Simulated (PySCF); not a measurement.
# C3H2BBrCl2: core binding energies at several levels of theory, part 2 of 4

PySCF 2.14.0. Atoms count from 0. The steps go on from the part before.

### Step 5. X-ray photoelectron lines: PBE0, X2C

Job settings and geometry (Å):

```
{"job": {"kind": "xps", "xc": "PBE0"}, "charge": 0, "multiplicity": 1}
Cl     2.496153     1.668269    -0.050158
B      1.669731     0.125144    -0.086684
Cl     2.599227    -1.351634    -0.220112
C      0.153058     0.073998    -0.005275
C     -1.010805     0.670384     0.069778
Br    -1.941496     2.240538     0.153151
C     -1.107339    -0.798129     0.034405
H     -1.444920    -1.298601    -0.885381
H     -1.351625    -1.347612     0.955731
```

Method: delta-SCF UKS PBE0, pcX-2 on the ionised atom, pcseg-1 elsewhere, spin-free X2C.

The log of the run:

```text
ground state, core basis on atom 0 (Cl), 171 functions
  cycle   1  E = -3661.32826153  |g| = 3.63e-01
  cycle   2  E = -3661.30026675  |g| = 5.09e-01
  cycle   3  E = -3661.36207477  |g| = 9.40e-02
  cycle   4  E = -3661.36386490  |g| = 4.52e-02
  cycle   5  E = -3661.36436261  |g| = 1.09e-02
  cycle   6  E = -3661.36439359  |g| = 3.07e-03
  cycle   7  E = -3661.36439602  |g| = 9.25e-04
  cycle   8  E = -3661.36439758  |g| = 1.53e-04
  E(ground) = -3661.36762902 Eh
hole in Cl 1s of atom 0
  cycle   1  E = -3556.26304842  |g| = 5.51e+00
  cycle   2  E = -3556.80851586  |g| = 2.04e+00
  cycle   3  E = -3557.27198977  |g| = 6.95e-01
  cycle   4  E = -3557.41891229  |g| = 4.15e-01
  cycle   5  E = -3557.50779187  |g| = 1.36e-01
  cycle   6  E = -3557.51625043  |g| = 3.94e-02
  cycle   7  E = -3557.51705351  |g| = 8.36e-03
  cycle   8  E = -3557.51709107  |g| = 2.27e-03
  cycle   9  E = -3557.51709209  |g| = 5.47e-04
  cycle  10  E = -3557.51709068  |g| = 2.54e-04
  E(ion) = -3557.52031187 Eh   <S^2> = 0.7512   hole on atom = 1.000   binding energy = 2825.829 eV
hole in Cl 2p of atom 0
  cycle   1  E = -3653.31388124  |g| = 1.66e+00
  cycle   2  E = -3653.36676277  |g| = 1.17e+00
  cycle   3  E = -3653.71428315  |g| = 3.27e-01
  cycle   4  E = -3653.76152563  |g| = 1.92e-01
  cycle   5  E = -3653.77959967  |g| = 5.97e-02
  cycle   6  E = -3653.78129160  |g| = 1.67e-02
  cycle   7  E = -3653.78142973  |g| = 2.43e-03
  cycle   8  E = -3653.78142910  |g| = 9.92e-04
  cycle   9  E = -3653.78143104  |g| = 5.22e-04
  cycle  10  E = -3653.78143032  |g| = 9.50e-05
  E(ion) = -3653.78467623 Eh   <S^2> = 0.7522   hole on atom = 1.001   binding energy = 206.343 eV
  2p3/2 = 205.704 eV   2p1/2 = 207.350 eV
ground state, core basis on atom 1 (B), 160 functions
  cycle   1  E = -3661.17631993  |g| = 4.95e-02
  cycle   2  E = -3661.17614785  |g| = 3.43e-02
  cycle   3  E = -3661.17629207  |g| = 2.62e-02
  cycle   4  E = -3661.17646564  |g| = 7.91e-03
  cycle   5  E = -3661.17648468  |g| = 8.25e-04
  cycle   6  E = -3661.17648415  |g| = 2.00e-04
  E(ground) = -3661.17961328 Eh
hole in B 1s of atom 1
  cycle   1  E = -3653.47095040  |g| = 1.19e+00
  cycle   2  E = -3651.33722404  |g| = 2.20e+00
  cycle   3  E = -3653.75208409  |g| = 4.82e-01
  cycle   4  E = -3653.85706672  |g| = 3.24e-01
  cycle   5  E = -3653.91173401  |g| = 1.00e-01
  cycle   6  E = -3653.91677009  |g| = 3.88e-02
  cycle   7  E = -3653.91752454  |g| = 1.81e-02
  cycle   8  E = -3653.91781100  |g| = 7.54e-03
  cycle   9  E = -3653.91792813  |g| = 4.12e-03
  cycle  10  E = -3653.91804689  |g| = 3.03e-03
  cycle  11  E = -3653.91810078  |g| = 1.16e-03
  cycle  12  E = -3653.91810504  |g| = 5.23e-04
  cycle  13  E = -3653.91810565  |g| = 2.67e-04
  E(ion) = -3653.92118956 Eh   <S^2> = 0.8497   hole on atom = 1.000   binding energy = 197.512 eV
ground state, core basis on atom 3 (C), 160 functions
  cycle   1  E = -3661.18147740  |g| = 6.11e-02
  cycle   2  E = -3661.18142098  |g| = 2.66e-02
  cycle   3  E = -3661.18144749  |g| = 2.43e-02
  cycle   4  E = -3661.18159547  |g| = 5.43e-03
  cycle   5  E = -3661.18160656  |g| = 9.71e-04
  cycle   6  E = -3661.18160194  |g| = 1.65e-04
  E(ground) = -3661.18491500 Eh
hole in C 1s of atom 3
  cycle   1  E = -3649.92534992  |g| = 1.53e+00
  cycle   2  E = -3648.69112985  |g| = 2.11e+00
  cycle   3  E = -3650.39120373  |g| = 4.55e-01
  cycle   4  E = -3650.46750298  |g| = 2.71e-01
  cycle   5  E = -3650.50817003  |g| = 8.90e-02
  cycle   6  E = -3650.51156698  |g| = 1.98e-02
  cycle   7  E = -3650.51177442  |g| = 7.59e-03
  cycle   8  E = -3650.51181938  |g| = 2.64e-03
  cycle   9  E = -3650.51183786  |g| = 1.37e-03
  cycle  10  E = -3650.51184013  |g| = 5.78e-04
  cycle  11  E = -3650.51184277  |g| = 2.18e-04
  E(ion) = -3650.51514517 Eh   <S^2> = 0.7783   hole on atom = 1.000   binding energy = 290.339 eV
ground state, core basis on atom 4 (C), 160 functions
  cycle   1  E = -3661.18516161  |g| = 6.43e-02
  cycle   2  E = -3661.18459290  |g| = 5.58e-02
  cycle   3  E = -3661.18498005  |g| = 3.95e-02
  cycle   4  E = -3661.18536429  |g| = 4.23e-03
  cycle   5  E = -3661.18536758  |g| = 4.60e-04
  E(ground) = -3661.18893838 Eh
hole in C 1s of atom 4
  cycle   1  E = -3649.86399429  |g| = 1.53e+00
  cycle   2  E = -3647.48638793  |g| = 2.43e+00
  cycle   3  E = -3650.25454800  |g| = 5.69e-01
  cycle   4  E = -3650.39241414  |g| = 3.44e-01
  cycle   5  E = -3650.43720579  |g| = 2.08e-01
  cycle   6  E = -3650.45958237  |g| = 2.24e-02
  cycle   7  E = -3650.45987267  |g| = 1.37e-02
  cycle   8  E = -3650.46006031  |g| = 5.04e-03
  cycle   9  E = -3650.46013780  |g| = 3.28e-03
  cycle  10  E = -3650.46020087  |g| = 2.06e-03
  cycle  11  E = -3650.46021623  |g| = 1.22e-03
  cycle  12  E = -3650.46021816  |g| = 3.16e-04
  E(ion) = -3650.46370074 Eh   <S^2> = 0.8195   hole on atom = 1.000   binding energy = 291.849 eV
ground state, core basis on atom 6 (C), 160 functions
  cycle   1  E = -3661.17975966  |g| = 6.15e-02
  cycle   2  E = -3661.17951817  |g| = 3.93e-02
  cycle   3  E = -3661.17956148  |g| = 3.66e-02
  cycle   4  E = -3661.17988759  |g| = 7.01e-03
  cycle   5  E = -3661.17989905  |g| = 5.08e-04
  cycle   6  E = -3661.17990033  |g| = 1.90e-04
  E(ground) = -3661.18327025 Eh
hole in C 1s of atom 6
  cycle   1  E = -3649.91306520  |g| = 1.52e+00
  cycle   2  E = -3649.18427029  |g| = 1.85e+00
  cycle   3  E = -3650.43063323  |g| = 3.25e-01
  cycle   4  E = -3650.46579007  |g| = 1.83e-01
  cycle   5  E = -3650.48303130  |g| = 5.73e-02
  cycle   6  E = -3650.48448014  |g| = 1.75e-02
  cycle   7  E = -3650.48463680  |g| = 5.76e-03
  cycle   8  E = -3650.48465519  |g| = 2.34e-03
  cycle   9  E = -3650.48465999  |g| = 1.13e-03
  cycle  10  E = -3650.48466291  |g| = 3.25e-04
  E(ion) = -3650.48800714 Eh   <S^2> = 0.7656   hole on atom = 1.000   binding energy = 291.033 eV
```

Wall time 84 s (1 thread of Arm Neoverse V1, shared host); peak memory 0.69 GiB.

The holes in one table. −ε is the ground-state orbital energy:

```
       hole  stands for                                   environment  ΔSCF (eV; 2p as the shell's mean)  −ε (eV)   ⟨S²⟩
Cl1s on Cl0    Cl0, Cl2                          chlorine bonded to B                            2825.83   2777.5  0.751
Cl2p on Cl0    Cl0, Cl2                          chlorine bonded to B                             206.25    197.9  0.752
  B1s on B1          B1                       boron bonded to C, 2 Cl                             197.51    187.6  0.850
  C1s on C3          C3               fully substituted alkene carbon                             290.34    279.3  0.778
  C1s on C4          C4  fully substituted alkene carbon bonded to Br                             291.85    281.1  0.819
  C1s on C6          C6                    three-membered-ring carbon                             291.03    279.6  0.766
```

Each hole run stands for the others of its class of like atoms.

With the spin-orbit splitting: Cl0 2p3/2 205.70, 2p1/2 207.35 eV. The table gives each 2p level as the mean over the whole 2p shell (two parts 2p3/2, one part 2p1/2), which differs a little from the single hole in the log.

### Step 6. Core-electron binding energies: PBE, X2C

Same as in step 5 but for these lines:

```diff
@@ -1,2 +1,2 @@
-{"job": {"kind": "xps", "xc": "PBE0"}, "charge": 0, "multiplicity": 1}
+{"job": {"kind": "xps", "xc": "PBE"}, "charge": 0, "multiplicity": 1}
 Cl     2.496153     1.668269    -0.050158
```

Level: delta-SCF UKS PBE, pcX-2 on the ionised atom, pcseg-1 elsewhere, spin-free X2C.

The log of the run:

```text
ground state, core basis on atom 0 (Cl), 171 functions
  cycle   1  E = -3661.16707289  |g| = 4.09e-01
  cycle   2  E = -3661.03843955  |g| = 7.96e-01
  cycle   3  E = -3661.19394726  |g| = 2.51e-01
  cycle   4  E = -3661.21107685  |g| = 7.03e-02
  cycle   5  E = -3661.21230659  |g| = 2.30e-02
  cycle   6  E = -3661.21244862  |g| = 5.07e-03
  cycle   7  E = -3661.21245411  |g| = 2.56e-03
  cycle   8  E = -3661.21245271  |g| = 5.68e-04
  cycle   9  E = -3661.21245933  |g| = 1.76e-04
  E(ground) = -3661.21686937 Eh
hole in Cl 1s of atom 0
  cycle   1  E = -3556.15768031  |g| = 5.56e+00
  cycle   2  E = -3553.66459754  |g| = 3.00e+00
  cycle   3  E = -3539.51890682  |g| = 3.31e+00
  cycle   4  E = -3556.77401626  |g| = 9.98e-01
  cycle   5  E = -3556.03267610  |g| = 1.38e+00
  cycle   6  E = -3557.35064491  |g| = 3.29e-01
  cycle   7  E = -3557.35109451  |g| = 3.68e-01
  cycle   8  E = -3557.42157959  |g| = 5.57e-02
  cycle   9  E = -3557.42282321  |g| = 2.11e-02
  cycle  10  E = -3557.42300878  |g| = 1.02e-02
  cycle  11  E = -3557.42309012  |g| = 1.41e-03
  cycle  12  E = -3557.42309150  |g| = 8.51e-04
  cycle  13  E = -3557.42309156  |g| = 1.07e-04
  E(ion) = -3557.42749424 Eh   <S^2> = 0.7509   hole on atom = 1.000   binding energy = 2824.253 eV
hole in Cl 2p of atom 0
  cycle   1  E = -3653.17622193  |g| = 1.67e+00
  cycle   2  E = -3650.38275659  |g| = 2.23e+00
  cycle   3  E = -3650.32287988  |g| = 1.71e+00
  cycle   4  E = -3653.37755912  |g| = 6.65e-01
  cycle   5  E = -3653.61143899  |g| = 2.62e-01
  cycle   6  E = -3653.63382254  |g| = 1.61e-01
  cycle   7  E = -3653.64747451  |g| = 4.91e-02
  cycle   8  E = -3653.64875397  |g| = 1.69e-02
  cycle   9  E = -3653.64889281  |g| = 6.55e-03
  cycle  10  E = -3653.64891613  |g| = 2.33e-03
  cycle  11  E = -3653.64892135  |g| = 3.97e-04
  E(ion) = -3653.65335818 Eh   <S^2> = 0.7513   hole on atom = 1.001   binding energy = 205.814 eV
  2p3/2 = 205.151 eV   2p1/2 = 206.811 eV
ground state, core basis on atom 1 (B), 160 functions
  cycle   1  E = -3661.02200097  |g| = 5.98e-02
  cycle   2  E = -3661.02127372  |g| = 5.57e-02
  cycle   3  E = -3661.02127095  |g| = 5.66e-02
  cycle   4  E = -3661.02207984  |g| = 2.03e-02
  cycle   5  E = -3661.02218989  |g| = 2.39e-03
  cycle   6  E = -3661.02219418  |g| = 7.07e-04
  cycle   7  E = -3661.02219281  |g| = 9.41e-05
  E(ground) = -3661.02645338 Eh
hole in B 1s of atom 1
  cycle   1  E = -3653.33908231  |g| = 1.20e+00
  cycle   2  E = -3648.44878714  |g| = 2.95e+00
  cycle   3  E = -3653.40124148  |g| = 7.13e-01
  cycle   4  E = -3653.50319669  |g| = 6.32e-01
  cycle   5  E = -3653.78566826  |g| = 1.04e-01
  cycle   6  E = -3653.77246108  |g| = 1.75e-01
  cycle   7  E = -3653.79104850  |g| = 3.47e-02
  cycle   8  E = -3653.79176159  |g| = 1.19e-02
  cycle   9  E = -3653.79188935  |g| = 2.32e-03
  cycle  10  E = -3653.79189643  |g| = 1.14e-03
  cycle  11  E = -3653.79189600  |g| = 8.03e-04
  cycle  12  E = -3653.79189618  |g| = 3.10e-04
  E(ion) = -3653.79610133 Eh   <S^2> = 0.8009   hole on atom = 1.000   binding energy = 196.748 eV
ground state, core basis on atom 3 (C), 160 functions
  cycle   1  E = -3661.02724547  |g| = 7.58e-02
  cycle   2  E = -3661.02673335  |g| = 5.11e-02
  cycle   3  E = -3661.02632467  |g| = 6.34e-02
  cycle   4  E = -3661.02728658  |g| = 2.11e-02
  cycle   5  E = -3661.02741507  |g| = 3.26e-03
  cycle   6  E = -3661.02741670  |g| = 5.75e-04
  cycle   7  E = -3661.02741862  |g| = 1.63e-04
  E(ground) = -3661.03193242 Eh
hole in C 1s of atom 3
  cycle   1  E = -3649.78677170  |g| = 1.54e+00
  cycle   2  E = -3647.18074132  |g| = 2.73e+00
  cycle   3  E = -3650.11606087  |g| = 6.32e-01
  cycle   4  E = -3650.12026662  |g| = 6.65e-01
  cycle   5  E = -3650.35938255  |g| = 1.80e-01
  cycle   6  E = -3650.37138380  |g| = 7.77e-02
  cycle   7  E = -3650.37431108  |g| = 2.16e-02
  cycle   8  E = -3650.37455823  |g| = 6.19e-03
  cycle   9  E = -3650.37458904  |g| = 1.18e-03
  cycle  10  E = -3650.37459139  |g| = 4.04e-04
  E(ion) = -3650.37908254 Eh   <S^2> = 0.7700   hole on atom = 1.000   binding energy = 289.879 eV
ground state, core basis on atom 4 (C), 160 functions
  cycle   1  E = -3661.03008930  |g| = 7.97e-02
  cycle   2  E = -3661.02783402  |g| = 9.83e-02
  cycle   3  E = -3661.02884250  |g| = 7.58e-02
  cycle   4  E = -3661.03030509  |g| = 1.57e-02
  cycle   5  E = -3661.03038257  |g| = 1.49e-03
  cycle   6  E = -3661.03038384  |g| = 5.93e-04
  cycle   7  E = -3661.03038235  |g| = 1.66e-04
  E(ground) = -3661.03522571 Eh
hole in C 1s of atom 4
  cycle   1  E = -3649.73023743  |g| = 1.54e+00
  cycle   2  E = -3643.52804832  |g| = 3.22e+00
  cycle   3  E = -3648.82323346  |g| = 1.14e+00
  cycle   4  E = -3649.65495806  |g| = 9.07e-01
  cycle   5  E = -3650.18956181  |g| = 5.24e-01
  cycle   6  E = -3650.29437383  |g| = 2.32e-01
  cycle   7  E = -3650.32277755  |g| = 7.32e-02
  cycle   8  E = -3650.32534777  |g| = 2.47e-02
  cycle   9  E = -3650.32574497  |g| = 5.84e-03
  cycle  10  E = -3650.32575944  |g| = 3.76e-03
  cycle  11  E = -3650.32577288  |g| = 1.15e-03
  cycle  12  E = -3650.32577407  |g| = 6.53e-04
  cycle  13  E = -3650.32577438  |g| = 4.59e-04
  E(ion) = -3650.33049952 Eh   <S^2> = 0.7850   hole on atom = 1.000   binding energy = 291.290 eV
ground state, core basis on atom 6 (C), 160 functions
  cycle   1  E = -3661.02581324  |g| = 7.58e-02
  cycle   2  E = -3661.02502432  |g| = 6.13e-02
  cycle   3  E = -3661.02449495  |g| = 7.42e-02
  cycle   4  E = -3661.02585455  |g| = 2.11e-02
  cycle   5  E = -3661.02597697  |g| = 1.78e-03
  cycle   6  E = -3661.02597538  |g| = 7.01e-04
  cycle   7  E = -3661.02597880  |g| = 1.60e-04
  E(ground) = -3661.03056445 Eh
hole in C 1s of atom 6
  cycle   1  E = -3649.77486171  |g| = 1.53e+00
  cycle   2  E = -3647.36972485  |g| = 2.69e+00
  cycle   3  E = -3650.14402175  |g| = 5.64e-01
  cycle   4  E = -3650.04673481  |g| = 7.16e-01
  cycle   5  E = -3650.33825425  |g| = 1.32e-01
  cycle   6  E = -3650.34166063  |g| = 1.08e-01
  cycle   7  E = -3650.34781199  |g| = 3.23e-02
  cycle   8  E = -3650.34827138  |g| = 1.09e-02
  cycle   9  E = -3650.34834332  |g| = 2.93e-03
  cycle  10  E = -3650.34835071  |g| = 5.93e-04
  cycle  11  E = -3650.34835197  |g| = 2.50e-04
  E(ion) = -3650.35289947 Eh   <S^2> = 0.7624   hole on atom = 1.000   binding energy = 290.554 eV
```

Wall time 28 s (1 thread of Arm Neoverse V1, shared host); peak memory 0.54 GiB.

Binding energies by hole, beside the orbital energy of the ground state; the difference holds orbital relaxation and, for a density functional, its self-interaction error:

```csv
hole,stands for,environment,ΔSCF (eV; 2p as the shell's mean),−ε (eV),⟨S²⟩
Cl1s on Cl0,"Cl0, Cl2",chlorine bonded to B,2824.25,2748.8,0.751
Cl2p on Cl0,"Cl0, Cl2",chlorine bonded to B,205.70,190.5,0.751
B1s on B1,B1,"boron bonded to C, 2 Cl",196.75,179.7,0.801
C1s on C3,C3,fully substituted alkene carbon,289.88,270.0,0.770
C1s on C4,C4,fully substituted alkene carbon bonded to Br,291.29,271.6,0.785
C1s on C6,C6,three-membered-ring carbon,290.55,270.3,0.762
```

Each hole run stands for the others of its class of like atoms.

With the spin-orbit splitting: Cl0 2p3/2 205.15, 2p1/2 206.81 eV. The table gives each 2p level as the mean over the whole 2p shell (two parts 2p3/2, one part 2p1/2), which differs a little from the single hole in the log.

[end of part 2 of 4]
